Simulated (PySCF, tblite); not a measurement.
# C₃H₉BrSeSi: geometry, infrared bands and NMR shifts

Wanted: the infrared bands and NMR shifts of C₃H₉BrSeSi (`CCC[Se][SiH2]Br`), by calculation.

Programs: tblite 0.8.0 and PySCF 2.14.0, with density-fitted response routines of our own. Each step states its level of theory. These are calculated values for one molecule in the gas phase, unless marked as measured. Atoms count from 0, in the outputs and in this text.

## (1) The starting structure

15 atoms, charge 0, multiplicity 1; geometry from: force field or distance geometry start.

Bonds of the start (Å): C0–C1 1.52, C1–C2 1.52, C2–Se3 1.93, Se3–Si4 2.30, Si4–Br5 2.26, C0–H6 1.12, C0–H7 1.09, C0–H8 1.11, C1–H9 1.11, C1–H10 1.12, C2–H11 1.11, C2–H12 1.11, Si4–H13 1.47, Si4–H14 1.47.

## (2) Relaxing the molecule with GFN2-xTB

The job: settings as JSON, then the geometry in Å.

```
{"job": {"kind": "relax", "xc": "GFN2-xTB", "basis": "xTB"}, "charge": 0, "multiplicity": 1}
C     -2.475100    -0.052600     0.055800
C     -1.245500     0.047200    -0.826300
C     -0.090300    -0.723300    -0.212500
Se     1.428000    -0.544100    -1.387100
Si     3.144000     0.341300    -0.128400
Br     2.971000     2.588400    -0.288400
H     -3.343100     0.164400    -0.616100
H     -2.580200    -1.022500     0.534500
H     -2.409500     0.785800     0.787900
H     -1.025600     1.132000    -0.919700
H     -1.513800    -0.420700    -1.804200
H      0.187700    -0.337900     0.791500
H     -0.418800    -1.775100    -0.105600
H      4.390400    -0.176400    -0.699700
H      2.976300     0.001800     1.290900
```

On the command line:

```console
$ OMP_NUM_THREADS=1 python probes_run.py task.json out
```

The driver reads the jobs from task.json and runs them one after another.

Output:

```text
step      E/eV     max force
  0    -545.87047    1.553
  1    -545.96859    0.709
  2    -546.03729    0.603
  3    -546.07246    0.563
  4    -546.10220    0.438
  5    -546.12314    0.355
  6    -546.13649    0.224
  7    -546.14161    0.192
  8    -546.14503    0.151
  9    -546.14813    0.123
 10    -546.15085    0.114
 11    -546.15347    0.151
 12    -546.15668    0.190
 13    -546.16039    0.203
 14    -546.16327    0.130
 15    -546.16486    0.109
 16    -546.16610    0.091
 17    -546.16789    0.153
 18    -546.17044    0.181
 19    -546.17318    0.132
 20    -546.17543    0.137
 21    -546.17742    0.140
 22    -546.17997    0.174
 23    -546.18349    0.217
 24    -546.18703    0.189
 25    -546.18966    0.116
 26    -546.19165    0.143
 27    -546.19356    0.128
 28    -546.19552    0.143
 29    -546.19724    0.108
 30    -546.19870    0.100
 31    -546.20020    0.129
 32    -546.20184    0.106
 33    -546.20320    0.130
 34    -546.20429    0.077
 35    -546.20508    0.055
 36    -546.20564    0.060
 37    -546.20607    0.072
 38    -546.20656    0.060
 39    -546.20692    0.054
 40    -546.20733    0.061
 41    -546.20778    0.067
 42    -546.20827    0.071
 43    -546.20869    0.048
 44    -546.20900    0.044
 45    -546.20925    0.048
 46    -546.20956    0.059
 47    -546.21002    0.069
 48    -546.21065    0.066
 49    -546.21134    0.058
 50    -546.21198    0.053
 51    -546.21261    0.059
 52    -546.21333    0.084
 53    -546.21424    0.112
 54    -546.21529    0.126
 55    -546.21648    0.116
 56    -546.21779    0.099
 57    -546.21919    0.116
 58    -546.22032    0.125
 59    -546.22178    0.100
 60    -546.22349    0.106
 61    -546.22661    0.192
 62    -546.22989    0.254
 63    -546.23402    0.266
 64    -546.23293    0.360
 65    -546.23998    0.111
 66    -546.24173    0.105
 67    -546.24657    0.190
 68    -546.24926    0.156
 69    -546.25361    0.137
 70    -546.25618    0.169
 71    -546.25809    0.120
 72    -546.26004    0.242
 73    -546.26252    0.103
 74    -546.26421    0.066
 75    -546.26498    0.054
 76    -546.26558    0.046
 77    -546.26591    0.034
 78    -546.26607    0.030
 79    -546.26624    0.033
 80    -546.26645    0.036
 81    -546.26671    0.039
 82    -546.26698    0.044
 83    -546.26722    0.042
 84    -546.26744    0.037
 85    -546.26764    0.033
 86    -546.26782    0.040
 87    -546.26798    0.038
 88    -546.26813    0.034
 89    -546.26829    0.039
 90    -546.26848    0.035
 91    -546.26870    0.031
 92    -546.26887    0.026
 93    -546.26897    0.018
 94    -546.26901    0.013
 95    -546.26904    0.012
 96    -546.26905    0.008
```

Along the way: (not every step is listed)

```
step  energy from step 0 (eV)  largest force (eV/Å)
   0                   0.0000                1.5530
   1                  -0.0981                0.7092
   2                  -0.1668                0.6027
   3                  -0.2020                0.5628
   4                  -0.2317                0.4376
   5                  -0.2527                0.3545
   6                  -0.2660                0.2239
   7                  -0.2711                0.1921
   8                  -0.2746                0.1511
  16                  -0.2956                0.0912
  24                  -0.3166                0.1886
  32                  -0.3314                0.1061
  40                  -0.3369                0.0609
  48                  -0.3402                0.0659
  56                  -0.3473                0.0994
  64                  -0.3625                0.3604
  72                  -0.3896                0.2421
  80                  -0.3960                0.0359
  88                  -0.3977                0.0342
  91                  -0.3982                0.0307
  92                  -0.3984                0.0256
  93                  -0.3985                0.0178
  94                  -0.3985                0.0133
  95                  -0.3986                0.0119
  96                  -0.3986                0.0082
```

Distances of close pairs at the start and the end, largest changes first:

```csv
bond,before (Å),after (Å),change (Å)
C2–Se3,1.928,1.987,+0.059
Si4–Br5,2.259,2.221,-0.038
Se3–Si4,2.305,2.268,-0.037
C0–H6,1.119,1.087,-0.032
C0–H8,1.115,1.088,-0.027
C1–H10,1.117,1.093,-0.024
C2–H11,1.111,1.092,-0.019
C1–H9,1.111,1.092,-0.019
```

The end geometry stands in the next job.

## (3) Vibrational analysis with GFN2-xTB

The job: settings as JSON, then the geometry in Å.

```
{"job": {"kind": "ir", "xc": "GFN2-xTB", "basis": "xTB"}, "charge": 0, "multiplicity": 1}
C     -2.334270     0.198256    -0.032940
C     -1.054685    -0.011093    -0.833334
C     -0.103150    -0.925683    -0.083748
Se     1.574677    -1.262877    -1.093785
Si     2.918037     0.328874    -0.196885
Br     1.873031     2.275764     0.031755
H     -3.012560     0.847639    -0.579574
H     -2.835047    -0.750519     0.149822
H     -2.111038     0.663818     0.924383
H     -0.582475     0.956996    -1.013336
H     -1.291894    -0.457080    -1.802393
H      0.174652    -0.512274     0.887620
H     -0.545480    -1.911635     0.067090
H      4.011538     0.565122    -1.118944
H      3.314249     0.002681     1.166701
```

Output:

```text
mode    cm-1     km/mol
  1     -11.6      9.31
  2      51.8      1.59
  3      80.2      3.78
  4      96.5      3.51
  5     159.7      0.25
  6     200.6      1.35
  7     230.3      0.14
  8     295.2      1.81
  9     352.1     30.19
 10     436.7     49.26
 11     446.1     31.62
 12     593.8     23.23
 13     611.5      1.13
 14     696.4    705.07
 15     739.2    235.10
 16     752.0     20.49
 17     857.8      1.94
 18     939.2      7.07
 19    1022.0      3.68
 20    1081.4      0.12
 21    1110.0      2.47
 22    1204.6     27.47
 23    1214.7      4.27
 24    1270.2      0.14
 25    1333.5      4.67
 26    1414.5      2.90
 27    1437.8      3.78
 28    1484.2      2.57
 29    1498.2      4.36
 30    1499.6      3.00
 31    2301.3    204.85
 32    2368.7    181.27
 33    2952.9     15.95
 34    2967.7     11.11
 35    2973.7     23.68
 36    2988.4     25.42
 37    3030.1     41.70
 38    3038.1     28.74
 39    3049.5     18.07
```

Which atoms move in the most intense modes:

```
cm⁻¹  km/mol                         atoms
 352    30.2  Si4 64 %, Se3 21 %, Br5 10 %
 437    49.3  Si4 48 %, H13 20 %, H14 19 %
 446    31.6  Si4 41 %, H13 24 %, H14 23 %
 696   705.1            H14 61 %, H13 32 %
 739   235.1            H14 47 %, H13 42 %
2301   204.8                      H14 97 %
2369   181.3                      H13 97 %
3030    41.7                       H7 89 %
```

## (4) Nuclear shieldings: PBE0/pcSseg-1

The job, as its differences from that of step 3:

```diff
@@ -1,2 +1,2 @@
-{"job": {"kind": "ir", "xc": "GFN2-xTB", "basis": "xTB"}, "charge": 0, "multiplicity": 1}
+{"job": {"kind": "nmr", "xc": "PBE0", "basis": "pcSseg-1"}, "charge": 0, "multiplicity": 1}
 C     -2.334270     0.198256    -0.032940
```

With the program's defaults for keys left out, this is: GIAO PBE0/pcSseg-1 NMR shielding, non-relativistic, gas phase.

Output:

```text
coarse grid: 58864 points
cycle   1  E = -5383.5526569246  dE = -1.842e+00  |g| = 9.822e-01  |ddm| = 3.637e+00
cycle   2  E = -5383.5539779301  dE = -1.321e-03  |g| = 5.794e-01  |ddm| = 7.452e-01
cycle   3  E = -5383.5920883087  dE = -3.811e-02  |g| = 1.897e-01  |ddm| = 5.757e-01
cycle   4  E = -5383.6012620274  dE = -9.174e-03  |g| = 5.098e-02  |ddm| = 2.312e-01
cycle   5  E = -5383.6018412981  dE = -5.793e-04  |g| = 1.145e-02  |ddm| = 5.284e-02
cycle   6  E = -5383.6018736680  dE = -3.237e-05  |g| = 1.699e-03  |ddm| = 1.025e-02
cycle   7  E = -5383.6018741422  dE = -4.742e-07  |g| = 6.031e-04  |ddm| = 2.335e-03
final grid: 120048 points
cycle   8  E = -5383.6018268106  dE = -3.158e-08  |g| = 7.380e-04  |ddm| = 2.057e-03
cycle   9  E = -5383.6018267658  dE =  4.482e-08  |g| = 9.112e-04  |ddm| = 1.626e-03
cycle  10  E = -5383.6018268983  dE = -1.325e-07  |g| = 7.120e-05  |ddm| = 8.574e-04
cycle  11  E = -5383.6018268994  dE = -1.112e-09  |g| = 1.321e-05  |ddm| = 7.691e-05
cycle  12  E = -5383.6018268995  dE = -6.003e-11  |g| = 3.308e-06  |ddm| = 1.886e-05
converged SCF energy = -5383.6018268995

GIAO shielding tensors (ppm)
atom      isotropic    diamagn.    paramagn.     s11        s22        s33       span
  0 C      169.881     246.759     -76.877    157.938    162.589    189.117     31.179
  1 C      154.329     248.318     -93.988    135.777    150.500    176.711     40.934
  2 C      152.061     249.137     -97.076    123.612    156.088    176.484     52.872
  3 Se    1869.222    3001.001   -1131.780   1563.613   1792.233   2251.820    688.207
  4 Si     347.048     877.263    -530.216    263.502    382.091    395.549    132.048
  5 Br    2694.032    3126.900    -432.868   2450.596   2753.920   2877.581    426.984
  6 H       30.408      28.332       2.076     25.633     27.277     38.313     12.681
  7 H       30.866      29.327       1.539     26.327     28.700     37.571     11.243
  8 H       30.761      30.457       0.304     25.995     30.085     36.202     10.208
  9 H       29.535      32.270      -2.735     23.230     30.439     34.935     11.705
 10 H       30.048      31.342      -1.295     24.623     30.603     34.916     10.293
 11 H       29.111      33.054      -3.943     24.252     29.033     34.047      9.795
 12 H       29.242      31.623      -2.381     21.976     29.093     36.656     14.681
 13 H       25.817      26.370      -0.553     20.357     24.215     32.879     12.522
 14 H       25.379      27.244      -1.865     19.174     24.644     32.320     13.146
```

Run time: 70 s. Hardware: 1 thread of Arm Neoverse N1, shared host; peak memory 1 GiB.

The references, computed at this level on geometries of the same kind, shield at (ppm): ¹H TMS 31.72, ¹³C TMS 186.9, ²⁹Si TMS 349.2, ⁷⁷Se Me2Se 1758, ⁷⁹Br HBr 2622. Their shielding less the atom's gives the shift. The references are single molecules in the gas phase. Atoms listed in one row are averaged.

```csv
atoms,environment,σ (ppm),δ (ppm)
C2,sp3 CH2 bonded to Se,152.1,34.9
C1,sp3 CH2,154.3,32.6
C0,methyl carbon,169.9,17.0
"H13, H14","hydrogen on a silicon bonded to Br, Se",25.60,6.12
"H11, H12",hydrogen on an sp3 CH2 bonded to Se,29.18,2.54
"H9, H10",hydrogen on an sp3 CH2,29.79,1.93
"H6, H7, H8",hydrogen on a methyl carbon,30.68,1.04
Se3,"selenium bonded to C, Si",1869,-111
Si4,"silicon bonded to Br, Se, 2 H",347.0,2.1
Br5,bromine bonded to Si,2694,-72
```

Charges from the same density, by scheme (e):

| atoms | Mulliken | IAO | Hirshfeld | ESP fit |
| --- | --- | --- | --- | --- |
| C0 | -0.27 | -0.42 | -0.11 | -0.26 |
| C1 | -0.25 | -0.25 | -0.08 | 0.42 |
| C2 | -0.31 | -0.34 | -0.07 | -0.49 |
| Se3 | -0.33 | -0.11 | -0.04 | -0.12 |
| Si4 | 0.70 | 0.58 | 0.28 | 0.02 |
| Br5 | -0.37 | -0.27 | -0.10 | -0.11 |

Mayer bond orders: C0–C1 1.05, C1–C2 0.99, C2–Se3 1.01, Se3–Si4 1.01, Si4–Br5 0.90.

## (5) What came out

| quantity | value |
| --- | --- |
| strongest single infrared mode (GFN2-xTB) | 696 cm⁻¹, 705 km/mol |
| zero-point energy (GFN2-xTB) | 69.7 kcal/mol |
| ¹³C shifts against TMS (PBE0/pcSseg-1) | 34.9, 32.6, 17.0 ppm |
| ¹H shifts against TMS (PBE0/pcSseg-1, means over atoms taken as alike) | 6.12, 2.54, 1.93, 1.04 ppm |
| ⁷⁷Se shifts against Me2Se (PBE0/pcSseg-1) | -111 ppm |
| ²⁹Si shifts against TMS (PBE0/pcSseg-1) | 2.1 ppm |
| ⁷⁹Br shifts against HBr (PBE0/pcSseg-1) | -72 ppm |

What this shows: The optimisation took 96 steps and gained 0.399 eV; among the close pairs (by a distance rule), C2–Se3 changed most, from 1.928 to 1.987 Å. The lowest mode is slightly imaginary (12i cm⁻¹), a soft motion within the noise of the Hessian, so the minimum is not strictly shown. The strongest single mode, at 696 cm⁻¹, moves mainly H14 and H13. Unscaled tight-binding wavenumbers are off by several per cent, some by more. Its intensities can rank the bands wrongly. At PBE0/pcSseg-1: The largest span, 688 ppm, is at Se3, where the paramagnetic term is -1132 ppm. Spin-orbit coupling is left out, which matters for shieldings and couplings at and beside the heavy atoms.
